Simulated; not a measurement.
# GdInGa3: one geometry, two states

An SCF can end in more than one state. Here GdInGa3, derived from a known structure by exchanging atoms, is run from each state found earlier: which lies lowest, and what else changes?

All numbers below are computed with an electronic-structure code (DFT, PBE, plane waves, PAW).

## Step 1: The system as given

Cell: a = 4.246 Å, b = 4.236 Å, c = 6.267 Å, α = 71.15°, β = 70.37°, γ = 90.14°. First neighbours, in Å: Gd1: 12 Ga at 3.14 to 3.69, 4 In at 3.25 to 3.44; In2: 3 Ga at 2.32 to 2.59; Ga3: 1 In at 2.42, 3 Ga at 2.53 to 2.65; Ga4: 1 In at 2.32, 3 Ga at 2.53 to 2.69; Ga5: 4 Ga at 2.53 to 2.69, 1 In at 2.59.

As a file:

```
Gd In Ga
1.0
    -0.00526    4.24632    0.00483
     4.23612   -0.00526    0.03396
     2.07201    2.11435   -5.52382
Gd In Ga
1 1 3
Direct
  0.15515 0.14617 0.73582
  0.48995 0.51573 0.00236
  0.90899 0.38352 0.27676
  0.37425 0.80847 0.26889
  0.76470 0.75021 0.53659
```

The states: A, Gd1 up (collinear spin); B, no atom with a moment over 0.3 μB (no spin polarisation). Each run reads its own saved solution as saved_state.

## Step 2: Run from state A

File input.yaml:

```yaml
crystal:
  lattice:
    - [-0.005255, 4.246324, 0.004835]
    - [4.236116, -0.005255, 0.033962]
    - [2.072008, 2.114353, -5.523822]
  atoms:
    - { symbol: Gd, position: [0.155145, 0.146171, 0.735824] }
    - { symbol: In, position: [0.489955, 0.515731, 0.002361] }
    - { symbol: Ga, position: [0.90899, 0.38352, 0.276761] }
    - { symbol: Ga, position: [0.374246, 0.808468, 0.268895] }
    - { symbol: Ga, position: [0.764699, 0.750212, 0.53659] }
kpoints:
  mp_grid: { grid: [5, 5, 3], shift: [0.0, 0.0, 0.0] }
magnetization:
  spin_polarized: true
scf:
  occupations: { method: fermi_dirac }
  lower_state_search: "off"
  max_iter: 200
hamiltonian:
  pseudopotentials: { kind: paw }
  xc: pbe
basis:
  ecutwfc: 420
  fft_grid_basis: typed
output:
  forces: true
  stress: true
  eigenvalues: true
  populations: true
  elf: true
  write_potential: true
  volumetric_format: npy
  dos:
    e_range: [-12, 8]
    de: 0.05
    projected: { site_lists: { Ga: [Ga], Gd: [Gd], In: [In] } }
checkpoint:
  read: saved_state
```

Standard output (excerpt; [...] marks lines left out):

```text
Warning: checkpoint.read: basis.xc_grid differs: saved 1, current 2 (points along each axis for each point of the dense box; where the key is left out runs that use forces, runs that use the stress, dielectric runs by a finite field, finite-displacement phonons, runs of [...]
Warning: RAYON_NUM_THREADS=1 ignored (pool sized by the plan → 1); use --threads N
Gd: projections on atomic orbitals take those of the free atom [Kr 4d10] 4f7 5s2 5p6 5d1 6s2, of charge +0.00 (hamiltonian.pseudopotentials.projection_atoms); the dataset's partial waves leave at most 2.5e-4 of an orbital's norm unspanned inside its sphere
[...]
Pseudopotentials: kind: paw
Pseudopotential: Gd, paw, valence charge 18, recommended cutoff 420 eV (normal), Gd.paw
Pseudopotential: In, paw, valence charge 13, recommended cutoff 420 eV (normal), In.paw
Pseudopotential: Ga, paw, valence charge 13, recommended cutoff 420 eV (normal), Ga.paw
Functional definition: PBE
[...]
Crystal: 5 atoms, lattice volume = 99.704 Å³
Basis set: ecut = 420 eV, 1957 PW (Γ), exchange–correlation on 60×60×90 points (8 copies of the dense FFT grid, shifted against one another)
Bands: 42, of which v1, the nominal top of the filled ones, is band 35 counted from 1 (34 counted from 0)
Symmetry: 1 space group operations
Space group: P1 (ITA 1), of the structure as read, at distance tolerance 4.6e-5 Å
k-points: 38 of 75 (time reversal used)
[...]
SCF iter   9: F=-26279.435662 eV  HF=-26279.435662 eV  |F-HF|=7.01e-9  |Δ(HF+E_count)|=   2.94e-8  Δρ=1.49e-6 (↑8.55e-7 ↓1.49e-6)  dr2=6.34e-9  dr2_m=1.78e-10  M=6.965 μB ∫|m|=7.098 μB  ethr=1.43e-10  ⟨swp⟩=6.2  Hψ=23372  notcnv=0
[...]
SCF converged after 9 iterations
Magnetization: 6.9648 μB (38.4824 up, 31.5176 down)
Absolute magnetization: 7.0988 μB (∫|ρ↑−ρ↓|, with the PAW one-centre terms)
Spin contamination: 0.0930 ħ² per cell (⟨S²⟩ above its minimum at these occupations)
Per-site moments (μB) at R_I (Å): [(6.875396685964781, 1.294767049201407), (-0.0019245284413623807, 0.9549801313585823), (-0.008257135873034163, 1.0000140263447237), (-0.00734422049349947, 0.9549801313585823), (-0.0061479076594192356, 1.0424512993867543)]
Free energy (F): -26279.435662 eV
[...]
E sigma→0 (E₀):  -26279.376870 eV
Entropy (-TS):   -0.117584 eV (-23.517 meV/atom)
Fermi energy:    13.127389 eV
[...]
--- Forces (eV/Å), atoms counted from 1 ---
  atom   1  Gd    -0.04620455    -0.09452342    -0.04189357
  atom   2  In    -2.70741617     1.64687263     2.75891645
  atom   3  Ga    -0.63879132    -1.90374994    -1.00939495
  atom   4  Ga     3.05134576     0.83438799    -1.83239516
  atom   5  Ga     0.34105816    -0.48299232     0.12478298
[...]
--- Stress (GPa, compression-positive) ---
       13.439717       0.618512      -6.250802
        0.618512      10.131206       3.692034
       -6.250802       3.692034      11.174597
  P = ⅓ Tr σ = 11.5818 GPa (115.818 kbar)
--- Band table (eV; the first three rows and the last of 76) ---
[...]
--- Löwdin populations: 5 sites ---
  site symbol       q [e]    m [muB]
     0     Gd     17.4605     7.0397
     1     In     12.9613    -0.0146
     2     Ga     13.1011    -0.0208
     3     Ga     13.1154    -0.0228
     4     Ga     13.2576    -0.0128
  spilling = 0.001487 (of n_electrons = 70.000000)
```

Run time: 62 s. Hardware: 1 thread of an Arm CPU, shared host; peak memory 0.56 GiB.

## Step 3: State A: levels and charges

States per cell by energy window, from dos.tsv and pdos.tsv (tetrahedra; eV from the Fermi level):

```
from    to  total    up  down  Ga s  Ga p  Gd d  Gd f  In p
-8.0  -7.0   1.29  0.63  0.67  0.43  0.45  0.11  0.00  0.10
-7.0  -6.0   0.88  0.47  0.42  0.33  0.26  0.06  0.01  0.15
-6.0  -5.0   1.44  0.76  0.69  0.44  0.47  0.10  0.08  0.21
-5.0  -4.0   8.05  7.44  0.61  0.23  0.56  0.11  6.79  0.17
-4.0  -3.0   1.63  0.87  0.76  0.15  0.85  0.15  0.09  0.25
-3.0  -2.0   2.84  1.48  1.35  0.13  1.52  0.53  0.03  0.50
-2.0  -1.0   1.75  0.81  0.94  0.14  0.81  0.40  0.03  0.28
-1.0   0.0   1.21  0.61  0.60  0.16  0.38  0.34  0.11  0.11
 0.0   1.0   9.04  1.39  7.64  0.37  0.69  0.95  6.48  0.22
```

The bands computed are complete only to about 1.2 eV above the Fermi level.

By element, from the tables in the log (a charge is positive for electrons lost): Löwdin charges also hold the electrons that the projection spills.

```
element  atoms  Löwdin charge (e)  sphere moment, size (μB)
     Gd      1              +0.54                      6.88
     In      1              +0.04                      0.00
     Ga      3     -0.26 to -0.10                      0.01
```

Löwdin charges rest on a small set of atomic orbitals that misses 0.1 % of the electrons, so they need not add up to the cell's charge and can differ from Bader's even in sign.

The main site moments: Gd1 up.

## Step 4: Run from state B

input.yaml: that of step 2 with these lines changed.

```diff
@@ -14,3 +14,3 @@
 magnetization:
-  spin_polarized: true
+  spin_polarized: false
 scf:
```

Standard output (excerpt; [...] marks lines left out):

```text
Warning: checkpoint.read: basis.xc_grid differs: saved 1, current 2 (points along each axis for each point of the dense box; where the key is left out runs that use forces, runs that use the stress, dielectric runs by a finite field, finite-displacement phonons, runs of [...]
Warning: RAYON_NUM_THREADS=1 ignored (pool sized by the plan → 1); use --threads N
Gd: projections on atomic orbitals take those of the free atom [Kr 4d10] 4f7 5s2 5p6 5d1 6s2, of charge +0.00 (hamiltonian.pseudopotentials.projection_atoms); the dataset's partial waves leave at most 2.5e-4 of an orbital's norm unspanned inside its sphere
[...]
[... 5 set-up lines as earlier in the session ...]
[...]
Crystal: 5 atoms, lattice volume = 99.704 Å³
[...]
SCF iter  18: F=-26272.756591 eV  HF=-26272.756592 eV  |F-HF|=9.66e-8  |Δ(HF+E_count)|=   5.04e-9  Δρ=1.29e-5  dr2=5.42e-8  ethr=6.76e-11  ⟨swp⟩=7.0  Hψ=11759  notcnv=0
[...]
SCF converged after 18 iterations
Free energy (F): -26272.756591 eV
[...]
E sigma→0 (E₀):  -26272.323036 eV
Entropy (-TS):   -0.867110 eV (-173.422 meV/atom)
Fermi energy:    12.844127 eV
[...]
--- Forces (eV/Å), atoms counted from 1 ---
  atom   1  Gd    -0.08116527    -0.09916360     0.01062096
  atom   2  In    -2.68535761     1.62844550     2.76147726
  atom   3  Ga    -0.65235486    -1.94132517    -1.03608479
  atom   4  Ga     3.09524330     0.87784140    -1.86742753
  atom   5  Ga     0.32362493    -0.46578169     0.13144616
[...]
--- Stress (GPa, compression-positive) ---
       12.826245       0.847643      -6.676505
        0.847647       9.943601       3.438777
       -6.676509       3.438788      10.258105
  P = ⅓ Tr σ = 11.0093 GPa (110.093 kbar)
--- Band table (eV; the first three rows and the last of 38) ---
[...]
--- Löwdin populations: 5 sites ---
  site symbol       q [e]
     0     Gd     17.4731
     1     In     12.9389
     2     Ga     13.1082
     3     Ga     13.1234
     4     Ga     13.2293
  spilling = 0.001814 (of n_electrons = 70.000000)
```

Wall time 49 s (1 thread of an Arm CPU, shared host); peak memory 0.49 GiB.

## Step 5: State B: levels and charges

States per cell by energy window, from dos.tsv and pdos.tsv (tetrahedra; eV from the Fermi level):

```
from    to  total  Ga s  Ga p  Gd d  Gd f  In p
-8.0  -7.0   1.58  0.53  0.55  0.11  0.00  0.11
-7.0  -6.0   0.68  0.26  0.20  0.04  0.00  0.10
-6.0  -5.0   1.49  0.51  0.49  0.10  0.00  0.24
-5.0  -4.0   1.11  0.24  0.48  0.09  0.01  0.14
-4.0  -3.0   1.52  0.18  0.83  0.12  0.01  0.25
-3.0  -2.0   2.37  0.12  1.34  0.33  0.03  0.42
-2.0  -1.0   2.27  0.14  1.10  0.41  0.11  0.40
-1.0   0.0   8.35  0.15  0.52  0.31  7.09  0.15
 0.0   1.0   8.26  0.31  0.54  0.55  6.47  0.17
```

The bands computed are complete only to about 1.6 eV above the Fermi level.

Gathered by element (positive charge: electrons given up): Löwdin charges also hold the electrons that the projection spills.

```
element  atoms  Löwdin charge (e)
     Gd      1              +0.53
     In      1              +0.06
     Ga      3     -0.23 to -0.11
```

The Löwdin projection spills 0.2 % of the electrons and depends on the orbitals chosen; where it disagrees with Bader's partition, neither is an observable.

## Step 6: Results

```
state  free energy (meV/atom)  largest site moment (μB)  size of the net moment (μB/cell)  gap (eV)  pressure (GPa)  largest force (eV/Å)  SCF cycles
    A                     0.0                      6.88                              6.96     metal            11.6                  4.20           9
    B                  1335.8                         –                                 –     metal            11.0                  4.18          18
```

What this shows: State A lies lowest, 1335.8 meV per atom under state B. The atoms are far from rest (forces to 4.2 eV/Å), so order and character hold for this geometry alone. At the same volume their pressures differ by 0.6 GPa. Not all runs allow spin: where it is off, the gap in energy is mostly the cost of forbidding moments, not two ends of one search.

Caveats: an open f shell without a U or exact exchange, whose levels then sit too near the Fermi level; the k mesh is coarse for a cell without a gap; open f shell without moments.
